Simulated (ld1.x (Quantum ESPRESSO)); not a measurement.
**A TM potential for Bi, from input to tests**

Do these settings give a usable potential? It is generated, then checked for transferability, scattering, ghosts and hardness.

Program: ld1.x (Quantum ESPRESSO) 7.5. Reference atom: PBE, scalar-relativistic, spherical and spin-unpolarised. All values are calculated.

**1. Starting point**

The settings as typed:

| Quantity | Value |
| --- | --- |
| element | bismuth (Bi, Z = 83) |
| type | norm-conserving Troullier–Martins (Kleinman–Bylander form) |
| frozen core | [Xe] 4f14 |
| valence charge | 15 |
| reference configuration | 5d10 6s2 6p3 |
| partial waves | 6s (bound): rc 2.00 bohr; 6p (bound): rc 2.40 bohr; 5d (bound): rc 1.30 bohr |
| local potential | all-electron potential smoothed inside 1.25 bohr (lloc = -1) |
| core correction | a·sin(br)/r model core inside 1.25 bohr |

The outer shells as boxes (Hund's rule for the drawing; the calculation is spin-unpolarised):

```
[Xe] core
4f [↑↓][↑↓][↑↓][↑↓][↑↓][↑↓][↑↓]
5d [↑↓][↑↓][↑↓][↑↓][↑↓]
6s [↑↓]
6p [↑ ][↑ ][↑ ]
```

**2. Generating the potential**

Contents of Bi.in:

```
 &input
   title='Bi', zed=83., rel=1, dft='PBE', iswitch=3,
   config='[Xe] 4f14 5d10 6s2 6p3',
   nld=3, rlderiv=2.60, eminld=-4.0, emaxld=5.0, deld=0.02
 /
 &inputp
   pseudotype=2, tm=.true., lloc=-1, rcloc=1.25,
   nlcc=.true., rcore=1.25,
   file_pseudopw='Bi.UPF', file_wfcaegen='ae.wfc', file_wfcncgen='nc.wfc', file_beta='beta', file_chi='chi'
 /
3
6S  1  0   2.00   0.00  2.00  2.00  0.0
6P  2  1   3.00   0.00  2.40  2.40  0.0
5D  3  2  10.00   0.00  1.30  1.30  0.0
 &test
   configts(1)='5d10 6s2 6p3'
 /
```

Launch:

```sh
$ ld1.x < Bi.in > Bi.out
```

Output in Bi.out (without the banner and most projector matrices):

```text
     Program LD1 v.7.5
     --------------------------- All-electron run ----------------------------

     Bi
     scalar relativistic calculation

     atomic number is 83.00
     dft =PBE   lsd =0 sic =0 latt =0  beta=0.20 tr2=1.0E-14
     Exchange-correlation= PBE
                           (   1   4   3   4   0   0   0)
     mesh =1283 r(mesh) = 100.09897 a.u. xmin = -7.00 dx = 0.01250
     1 Ry =  13.60569312 eV, c = 137.03599908

     n l     nl                  e(Ry)          e(Ha)          e(eV)
     1 0     1S 1( 2.00)     -6665.5073     -3332.7537    -90688.8472
     2 0     2S 1( 2.00)     -1197.5885      -598.7943    -16294.0217
     2 1     2P 1( 6.00)     -1024.1629      -512.0815    -13934.4465
     3 0     3S 1( 2.00)      -289.0843      -144.5421     -3933.1922
     3 1     3P 1( 6.00)      -239.5522      -119.7761     -3259.2741
     4 0     4S 1( 2.00)       -66.3549       -33.1775      -902.8047
     4 1     4P 1( 6.00)       -50.1307       -25.0653      -682.0624
     3 2     3D 1(10.00)      -189.8837       -94.9419     -2583.5000
     5 0     5S 1( 2.00)       -11.5973        -5.7987      -157.7897
     5 1     5P 1( 6.00)        -7.0454        -3.5227       -95.8579
     4 2     4D 1(10.00)       -31.6089       -15.8044      -430.0605
     4 3     4F 1(14.00)       -11.2154        -5.6077      -152.5933
     5 2     5D 1(10.00)        -1.9905        -0.9953       -27.0822
     6 0     6S 1( 2.00)        -1.0640        -0.5320       -14.4766
     6 1     6P 1( 3.00)        -0.3359        -0.1680        -4.5707

     final scf error:  3.7E-15 reached in  29 iterations

     Etot =  -43061.551493 Ry,  -21530.775746 Ha, -585882.255012 eV

     Ekin =   48864.622193 Ry,   24432.311096 Ha,  664837.054127 eV
     Encl = -107661.855134 Ry,  -53830.927567 Ha,-1464814.162009 eV
     Eh   =   16524.784288 Ry,    8262.392144 Ha,  224831.143949 eV
     Exc  =    -789.102840 Ry,    -394.551420 Ha,  -10736.291080 eV

     normalization and overlap integrals

     s(1S/1S) =  1.000000  <r> =   0.0158  <r2> =    0.0003  r(max) =   0.0096
     s(2S/2S) =  1.000000  <r> =   0.0665  <r2> =    0.0052  r(max) =   0.0561
     s(2P/2P) =  1.000000  <r> =   0.0605  <r2> =    0.0045  r(max) =   0.0471
     s(3S/3S) =  1.000000  <r> =   0.1716  <r2> =    0.0337  r(max) =   0.1582
     s(3P/3P) =  1.000000  <r> =   0.1737  <r2> =    0.0350  r(max) =   0.1582
     s(4S/4S) =  1.000000  <r> =   0.3770  <r2> =    0.1603  r(max) =   0.3565
     s(4P/4P) =  1.000000  <r> =   0.4026  <r2> =    0.1841  r(max) =   0.3748
     s(3D/3D) =  1.000000  <r> =   0.1575  <r2> =    0.0290  r(max) =   0.1295
     s(5S/5S) =  1.000000  <r> =   0.8309  <r2> =    0.7730  r(max) =   0.7739
     s(5P/5P) =  1.000000  <r> =   0.9481  <r2> =    1.0130  r(max) =   0.8553
     s(4D/4D) =  1.000000  <r> =   0.4225  <r2> =    0.2059  r(max) =   0.3795
     s(4F/4F) =  1.000000  <r> =   0.4410  <r2> =    0.2322  r(max) =   0.3434
     s(5D/5D) =  1.000000  <r> =   1.2346  <r2> =    1.7660  r(max) =   1.0316
     s(6S/6S) =  1.000000  <r> =   2.1725  <r2> =    5.3476  r(max) =   1.8798
     s(6P/6P) =  1.000000  <r> =   3.0603  <r2> =   10.8777  r(max) =   2.4441

     ------------------------ End of All-electron run ------------------------

     --------------------- Generating NC pseudopotential ---------------------

      Generating local potential from pseudized AE potential:
      Matching radius rcloc =   1.2500

      Local pseudo, rcloc= 1.260 Estimated cut-off energy=    15.87 Ry

      Computing core charge for nlcc:

       r > 1.26 : true rho core
       r < 1.26 : rho core = a sin(br)/r    a=   8.73  b=   2.14

      Integrated core pseudo-charge :   6.55

      Wfc   6S  rcut= 1.976  Using Troullier-Martins method

      Wfc   6P  rcut= 2.414  Using Troullier-Martins method

      Wfc   5D  rcut= 1.292  Using Troullier-Martins method

     ------------------- End of pseudopotential generation -------------------

     [... the all-electron block is printed once more ...]


     Computing logarithmic derivative in   2.58553
     Computing logarithmic derivative in   2.58553
     Computing the partial wave expansion
     R is outside the sphere for l=    0 j= 0.00
     R is outside the sphere for l=    1 j= 0.00
     R is outside the sphere for l=    2 j= 0.00

     ---------------------- Testing the pseudopotential ----------------------

     Bi
     scalar relativistic calculation

     atomic number is 83.00   valence charge is 15.00
     dft =PBE   lsd =0 sic =0 latt =0  beta=0.20 tr2=1.0E-14
     mesh =1283 r(mesh) = 100.09897 xmin = -7.00 dx = 0.01250

     n l     nl             e AE (Ry)        e PS (Ry)    De AE-PS (Ry)
     3 2     5D   1(10.00)       -1.99050       -1.99053        0.00002
     1 0     6S   1( 2.00)       -1.06401       -1.06402        0.00001
     2 1     6P   1( 3.00)       -0.33594       -0.33594        0.00000

     eps = 1.1E-15  iter =  6

     Etot =  -43061.551493 Ry,  -21530.775746 Ha, -585882.255012 eV
     Etotps =  -151.847777 Ry,     -75.923889 Ha,   -2065.994259 eV

     Ekin =      79.556794 Ry,      39.778397 Ha,    1082.425328 eV
     Encl =    -338.656071 Ry,    -169.328036 Ha,   -4607.650579 eV
     Ehrt =     122.772130 Ry,      61.386065 Ha,    1670.399918 eV
     Ecxc =     -29.663274 Ry,     -14.831637 Ha,    -403.589409 eV
     (Ecc =      -9.188013 Ry,      -4.594007 Ha,    -125.009287 eV)
     Epseu=      14.142645 Ry,       7.071322 Ha,     192.420482 eV

     ---------------------- End of pseudopotential test ----------------------
```

Run time: 1.7 s. Hardware: 1 thread of Neoverse-V1, shared host. This counts the later configuration tests of the new file too.

All-electron and pseudo partial waves u(r) = r·R(r), from the program's wave files:

```tsv
r (bohr)	5d AE	5d PS
0.120	0.3191	0.0071
0.240	-0.3408	0.0535
0.360	-0.4884	0.1641
0.480	-0.1227	0.3394
0.600	0.3369	0.5533
0.720	0.6948	0.7618
0.840	0.9107	0.9206
0.960	1.0052	1.0039
1.080	1.0137	1.0131
1.200	0.9686	0.9686
1.320	0.8941	0.8941
1.440	0.8063	0.8063
1.560	0.7155	0.7155
1.680	0.6276	0.6276
1.800	0.5460	0.5460
1.920	0.4719	0.4719
2.040	0.4061	0.4061
2.160	0.3481	0.3481
2.280	0.2976	0.2976
2.400	0.2538	0.2538
2.520	0.2161	0.2161
2.640	0.1837	0.1837
2.760	0.1560	0.1560
2.880	0.1323	0.1323
3.000	0.1121	0.1121
3.120	0.0950	0.0950
```

(Part 1 of 2 ends here.)
